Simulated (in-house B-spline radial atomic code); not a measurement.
# Ts⁸³⁺: excited configurations

How much energy does it take to promote electrons of Ts⁸³⁺ to other shells? Each configuration is solved by itself and compared with the reference.

Program: in-house B-spline radial atomic code version 1. Level of theory: Dirac-Hartree-Fock, average of configuration, Fermi nucleus, basis-set limit. These are calculated values, not measurements, unless marked.

## Step 1: What is computed

```
element       : tennessine (Z = 117)
charge        : +83
electrons     : 34
configuration : [Ar] 3d10 4s2 4p4
Hamiltonian   : Dirac-Coulomb
nucleus       : Fermi, rms radius 6.129 fm
```

The outer shells:

[Ar] 3d10 4s2 4p4
```
[Ar] core
3d [↑↓][↑↓][↑↓][↑↓][↑↓]
4s [↑↓]
4p [↑↓][↑ ][↑ ]
```

The boxes draw the filling by Hund's rule, which heavy ions in jj coupling don't follow; these runs average over all states of the configuration.

The configuration is taken from the isoelectronic series, and need not be the lowest at this charge.

Input settings:

```ini
Z = 117
electrons = 34.0
configuration = [Ar] 3d10 4s2 4p4
hamiltonian = dirac
method = hf
spin_polarised = False
nucleus = fermi
rms_radius = 6.128898200322215
mass_number = 294
atomic_mass = 294.21084
speed_of_light = 137.035999084
```

The reference is known from an earlier run: -46394.119258 hartree in all. Up to eight levels, counted from the top:

```
orbital  occupation  energy (eV)  <r> (bohr)
  3s1/2           2     -18261.6     0.09701
  3p1/2           2     -17765.7     0.08912
  3p3/2           4     -14188.0      0.1129
  3d3/2           4     -13423.8     0.09593
  3d5/2           6     -12842.2      0.1022
  4s1/2           2     -8810.39      0.1959
  4p1/2     1.33333     -8575.15      0.1897
  4p3/2     2.66667     -7320.61      0.2236
```

## Step 2: [Ne] 3s2 3p5 3d10 4s2 4p4 8p1

The settings differ from step 1 so:

```diff
@@ -2,3 +2,3 @@
 electrons = 34.0
-configuration = [Ar] 3d10 4s2 4p4
+configuration = [Ne] 3s2 3p5 3d10 4s2 4p4 8p1
 hamiltonian = dirac
```

Main fields of the result record, rounded:

```text
{
  "status": "converged",
  "scf [iteration, energy, orbital gradient]": [
    [1, -45718.0151846, 18.5],
    [2, -45889.9371295, 1.73],
    [3, -45891.0725516, 0.786],
    [4, -45891.3070569, 0.358],
    [5, -45891.3673636, 0.0341],
    [6, -45891.3678958, 0.000192],
    [7, -45891.3678958, 2.82e-06],
    [8, -45891.3678958, 4.11e-08]
  ],
  "energy [hartree]": {"total": -45891.3678958, "kinetic": 72421.9832952, "nuclear": -123857.590924, "coulomb": 6010.48129193, "exact_exchange": -466.241558857},
  "breit [hartree]": {"gaunt": 96.57253, "retardation": -9.055962, "frequency_dependence": -2.951776},
  "qed [hartree]": {"uehling": -43.49084, "wichmann_kroll": 2.798834},
  "recoil [hartree]": 0.04225034,
  "orbitals [hartree, bohr; first row names the columns]": [
    ["name", "occ", "eps", "<r>"],
    ["1s1/2", 2.0, -8227.3813, 0.0089852],
    ["2s1/2", 2.0, -1903.7819, 0.036714],
    ["2p1/2", 2.0, -1867.0912, 0.028016],
    ["2p3/2", 4.0, -1348.9068, 0.042262],
    ["3s1/2", 2.0, -677.376, 0.096781],
    ["3p1/2", 1.6667, -659.89069, 0.08877],
    ["3p3/2", 3.3333, -527.74069, 0.11232],
    ["3d3/2", 4.0, -499.97165, 0.095542],
    ["3d5/2", 6.0, -478.43878, 0.10176],
    ["4s1/2", 2.0, -327.87042, 0.19491],
    ["4p1/2", 1.3333, -319.33588, 0.18875],
    ["4p3/2", 2.6667, -272.61907, 0.22244],
    ["8p1/2", 0.33333, -65.310962, 0.95234],
    ["8p3/2", 0.66667, -60.736842, 1.0251]
  ],
  "sum_r [bohr^k]": {"-1": 1060.037, "1": 4.260624, "2": 1.627128},
  "energy_minus_base [hartree]": 502.751362
}
```

Wall time 0.88 s (1 thread, shared host).

energy_minus_base is the energy less that of the reference run.

## Step 3: Configuration [Ne] 3s2 3p5 3d10 4s2 4p4 6f1

The settings differ from step 2 so:

```diff
@@ -2,3 +2,3 @@
 electrons = 34.0
-configuration = [Ne] 3s2 3p5 3d10 4s2 4p4 8p1
+configuration = [Ne] 3s2 3p5 3d10 4s2 4p4 6f1
 hamiltonian = dirac
```

Main fields:

```text
{
  "status": "converged",
  "scf [iteration, energy, orbital gradient]": [
    [1, -45758.2390393, 18.4],
    [2, -45930.14884, 1.73],
    [3, -45931.3042778, 0.788],
    [4, -45931.5424869, 0.359],
    [5, -45931.6036004, 0.0344],
    [6, -45931.6041489, 0.000194],
    [7, -45931.604149, 2.89e-06],
    [8, -45931.604149, 3.82e-08]
  ],
  "energy [hartree]": {"total": -45931.604149, "kinetic": 72454.6301684, "nuclear": -123963.71087, "coulomb": 6043.94306209, "exact_exchange": -466.466509127},
  "breit [hartree]": {"gaunt": 96.54477, "retardation": -9.054711, "frequency_dependence": -2.947963},
  "qed [hartree]": {"uehling": -43.48669, "wichmann_kroll": 2.798511},
  "recoil [hartree]": 0.04232372,
  "orbitals [hartree, bohr; first row names the columns]": [
    ["name", "occ", "eps", "<r>"],
    ["1s1/2", 2.0, -8226.4314, 0.0089851],
    ["2s1/2", 2.0, -1902.747, 0.036714],
    ["2p1/2", 2.0, -1866.0731, 0.028016],
    ["2p3/2", 4.0, -1347.8598, 0.042262],
    ["3s1/2", 2.0, -676.33178, 0.096787],
    ["3p1/2", 1.6667, -658.84151, 0.088777],
    ["3p3/2", 3.3333, -526.71644, 0.11234],
    ["3d3/2", 4.0, -498.93236, 0.095554],
    ["3d5/2", 6.0, -477.40371, 0.10178],
    ["4s1/2", 2.0, -326.95129, 0.19498],
    ["4p1/2", 1.3333, -318.40883, 0.18882],
    ["4p3/2", 2.6667, -271.73736, 0.22255],
    ["6f5/2", 0.42857, -102.93744, 0.53897],
    ["6f7/2", 0.57143, -102.16982, 0.54391]
  ],
  "sum_r [bohr^k]": {"-1": 1060.944, "1": 3.802309, "2": 0.8400456},
  "energy_minus_base [hartree]": 462.515109
}
```

Run time: 1.1 s. Hardware: 1 thread, shared host.

## Step 4: [Ar] 3d10 4s2 4p3 8p1

The settings differ from step 3 so:

```diff
@@ -2,3 +2,3 @@
 electrons = 34.0
-configuration = [Ne] 3s2 3p5 3d10 4s2 4p4 6f1
+configuration = [Ar] 3d10 4s2 4p3 8p1
 hamiltonian = dirac
```

Main fields:

```text
{
  "status": "converged",
  "scf [iteration, energy, orbital gradient]": [
    [1, -46001.3946885, 19.8],
    [2, -46170.4079959, 1.64],
    [3, -46171.6206774, 0.739],
    [4, -46171.8691287, 0.334],
    [5, -46171.9322656, 0.0313],
    [6, -46171.9328738, 0.000138],
    [7, -46171.9328738, 2.52e-06],
    [8, -46171.9328738, 3.5e-08]
  ],
  "energy [hartree]": {"total": -46171.9328738, "kinetic": 72832.6300958, "nuclear": -124651.406256, "coulomb": 6125.86919113, "exact_exchange": -479.025904647},
  "breit [hartree]": {"gaunt": 97.73298, "retardation": -9.189735, "frequency_dependence": -3.002075},
  "qed [hartree]": {"uehling": -43.53987, "wichmann_kroll": 2.803092},
  "recoil [hartree]": 0.04200436,
  "orbitals [hartree, bohr; first row names the columns]": [
    ["name", "occ", "eps", "<r>"],
    ["1s1/2", 2.0, -8221.1782, 0.0089859],
    ["2s1/2", 2.0, -1899.0236, 0.036729],
    ["2p1/2", 2.0, -1862.1163, 0.028012],
    ["2p3/2", 4.0, -1344.4225, 0.042254],
    ["3s1/2", 2.0, -674.90367, 0.09695],
    ["3p1/2", 2.0, -656.72196, 0.089068],
    ["3p3/2", 4.0, -525.03555, 0.1128],
    ["3d3/2", 4.0, -497.14178, 0.095818],
    ["3d5/2", 6.0, -475.71326, 0.10209],
    ["4s1/2", 2.0, -326.41185, 0.19541],
    ["4p1/2", 1.0, -318.069, 0.1892],
    ["4p3/2", 2.0, -271.7242, 0.2229],
    ["8p1/2", 0.33333, -65.225162, 0.95355],
    ["8p3/2", 0.66667, -60.660671, 1.0263]
  ],
  "sum_r [bohr^k]": {"-1": 1066.823, "1": 4.16339, "2": 1.594351},
  "energy_minus_base [hartree]": 222.186384
}
```

Wall time 0.84 s (1 thread, shared host).

## Step 5: Configuration [Ne] 3s2 3p5 3d10 4s2 4p4 4d1

The settings differ from step 4 so:

```diff
@@ -2,3 +2,3 @@
 electrons = 34.0
-configuration = [Ar] 3d10 4s2 4p3 8p1
+configuration = [Ne] 3s2 3p5 3d10 4s2 4p4 4d1
 hamiltonian = dirac
```

Main fields:

```text
{
  "status": "converged",
  "scf [iteration, energy, orbital gradient]": [
    [1, -45910.6979964, 18.7],
    [2, -46080.6873386, 1.74],
    [3, -46082.1060669, 0.783],
    [4, -46082.3936542, 0.352],
    [5, -46082.4656469, 0.0379],
    [6, -46082.4664146, 0.000263],
    [7, -46082.4664146, 1.38e-06],
    [8, -46082.4664146, 3.92e-08]
  ],
  "energy [hartree]": {"total": -46082.4664146, "kinetic": 72611.9757031, "nuclear": -124362.317453, "coulomb": 6136.83250477, "exact_exchange": -468.957169403},
  "breit [hartree]": {"gaunt": 96.80937, "retardation": -9.101574, "frequency_dependence": -2.949776},
  "qed [hartree]": {"uehling": -43.47939, "wichmann_kroll": 2.798058},
  "recoil [hartree]": 0.04231883,
  "orbitals [hartree, bohr; first row names the columns]": [
    ["name", "occ", "eps", "<r>"],
    ["1s1/2", 2.0, -8222.9731, 0.0089851],
    ["2s1/2", 2.0, -1899.4191, 0.036718],
    ["2p1/2", 2.0, -1862.6935, 0.028019],
    ["2p3/2", 4.0, -1344.5964, 0.042271],
    ["3s1/2", 2.0, -673.5788, 0.096838],
    ["3p1/2", 1.6667, -656.02579, 0.088828],
    ["3p3/2", 3.3333, -524.08851, 0.11244],
    ["3d3/2", 4.0, -496.18571, 0.095644],
    ["3d5/2", 6.0, -474.70934, 0.10188],
    ["4s1/2", 2.0, -325.02752, 0.19535],
    ["4p1/2", 1.3333, -316.4856, 0.18922],
    ["4p3/2", 2.6667, -270.04375, 0.22309],
    ["4d3/2", 0.4, -258.09451, 0.20958],
    ["4d5/2", 0.6, -250.24906, 0.21765]
  ],
  "sum_r [bohr^k]": {"-1": 1064.351, "1": 3.479188, "2": 0.5609835},
  "energy_minus_base [hartree]": 311.652843
}
```

Run time: 0.84 s. Hardware: 1 thread, shared host.

## Step 6: Run with [Ne] 3s2 3p5 3d10 4s2 4p4 8g1

The settings differ from step 5 so:

```diff
@@ -2,3 +2,3 @@
 electrons = 34.0
-configuration = [Ne] 3s2 3p5 3d10 4s2 4p4 4d1
+configuration = [Ne] 3s2 3p5 3d10 4s2 4p4 8g1
 hamiltonian = dirac
```

Main fields:

```text
{
  "status": "converged",
  "scf [iteration, energy, orbital gradient]": [
    [1, -45711.5579237, 18.4],
    [2, -45883.6506953, 1.73],
    [3, -45884.8006818, 0.787],
    [4, -45885.0378664, 0.358],
    [5, -45885.0987572, 0.0342],
    [6, -45885.0993009, 0.000192],
    [7, -45885.0993009, 2.89e-06],
    [8, -45885.0993009, 3.94e-08]
  ],
  "energy [hartree]": {"total": -45885.0993009, "kinetic": 72407.602457, "nuclear": -123836.369372, "coulomb": 6009.79216127, "exact_exchange": -466.124547367},
  "breit [hartree]": {"gaunt": 96.51591, "retardation": -9.047086, "frequency_dependence": -2.948477},
  "qed [hartree]": {"uehling": -43.48779, "wichmann_kroll": 2.798581},
  "recoil [hartree]": 0.04228424,
  "orbitals [hartree, bohr; first row names the columns]": [
    ["name", "occ", "eps", "<r>"],
    ["1s1/2", 2.0, -8227.5281, 0.0089851],
    ["2s1/2", 2.0, -1903.8522, 0.036714],
    ["2p1/2", 2.0, -1867.1767, 0.028016],
    ["2p3/2", 4.0, -1348.9637, 0.042261],
    ["3s1/2", 2.0, -677.37221, 0.096777],
    ["3p1/2", 1.6667, -659.89237, 0.088766],
    ["3p3/2", 3.3333, -527.72692, 0.11232],
    ["3d3/2", 4.0, -499.97061, 0.095536],
    ["3d5/2", 6.0, -478.43297, 0.10176],
    ["4s1/2", 2.0, -327.84117, 0.19491],
    ["4p1/2", 1.3333, -319.30673, 0.18876],
    ["4p3/2", 2.6667, -272.59143, 0.22245],
    ["8g7/2", 0.44444, -56.078575, 1.002],
    ["8g9/2", 0.55556, -55.924368, 1.0053]
  ],
  "sum_r [bohr^k]": {"-1": 1059.856, "1": 4.263587, "2": 1.64648},
  "energy_minus_base [hartree]": 509.019957
}
```

It took 1.2 s on 1 thread, shared host.

Radial density 4πr²n(r) and radial functions P(r) = rR(r):

```
r (bohr)      4πr²n    3p3/2    4p3/2    8g9/2
 0.00115      111.8   0.0376   0.0235   0.0000
 0.00175      153.7   0.0775   0.0485   0.0000
 0.00267      195.4   0.1574   0.0984   0.0000
 0.00407      221.9   0.3100   0.1934   0.0000
 0.00621      218.1   0.5838   0.3631   0.0000
 0.00948      189.7   1.0231   0.6323   0.0000
  0.0145      181.1   1.5949   0.9721   0.0001
  0.0221      218.4   2.0151   1.1855   0.0007
  0.0337      221.6   1.6441   0.8472   0.0045
  0.0514      177.9  -0.1273  -0.3663   0.0247
  0.0784      205.6  -2.5302  -1.5730   0.1131
   0.120      136.8  -3.1331  -0.5618   0.3860
   0.183      58.74  -1.4727   2.0737   0.7407
   0.279      19.60  -0.2156   2.0513   0.1623
   0.425      1.217  -0.0057   0.4239  -0.7841
   0.649     0.8507   0.0000   0.0124   0.9182
   0.990     0.9448   0.0000   0.0000  -0.9636
    1.51     0.3172   0.0000   0.0000  -0.5671
    2.31  4.140e-05   0.0000   0.0000  -0.0065
    3.52  3.785e-11   0.0000   0.0000   0.0000
```

Clear maxima of the radial density (full grid of the record): 0.0050, 0.027, 0.078, 0.65, 1.2 bohr.

## Step 7: The excitation energies

| net move | configuration | energy above the reference (eV) | largest <r> (bohr) |
| --- | --- | --- | --- |
| 4p → 8p | [Ar] 3d10 4s2 4p3 8p1 | 6046.00 | 1.03 |
| 3p → 4d | [Ne] 3s2 3p5 3d10 4s2 4p4 4d1 | 8480.51 | 0.223 |
| 3p → 6f | [Ne] 3s2 3p5 3d10 4s2 4p4 6f1 | 12585.7 | 0.544 |
| 3p → 8p | [Ne] 3s2 3p5 3d10 4s2 4p4 8p1 | 13680.6 | 1.03 |
| 3p → 8g | [Ne] 3s2 3p5 3d10 4s2 4p4 8g1 | 13851.1 | 1.01 |

Quantum defects of the promoted electron, δ = n − ζ/√(−2ε) with ζ = 84 and ε its orbital energy in hartree:

| promotion | δ |
| --- | --- |
| 4p → 8p | 0.468 |
| 3p → 6f | 0.133 |
| 3p → 8p | 0.472 |
| 3p → 8g | 0.062 |

**Reading.** The energies run from 6046.00 eV (4p → 8p) to 13851.1 eV (3p → 8g). Koopmans' estimate of the ionisation threshold is 7320.61 eV; 4 configurations exceed it by over 2 % and could autoionise. Of those tabulated, the defect is largest for 8p (0.47) and least for 8g (0.06); at this charge much of the defect is relativistic. Two partly filled shells share a symmetry and can mix in the average, which may lower the energy, for: 4p → 8p; 3p → 4d; 3p → 6f; 3p → 8p; 3p → 8g. These are averages over configurations, without correlation, not spectroscopic levels.
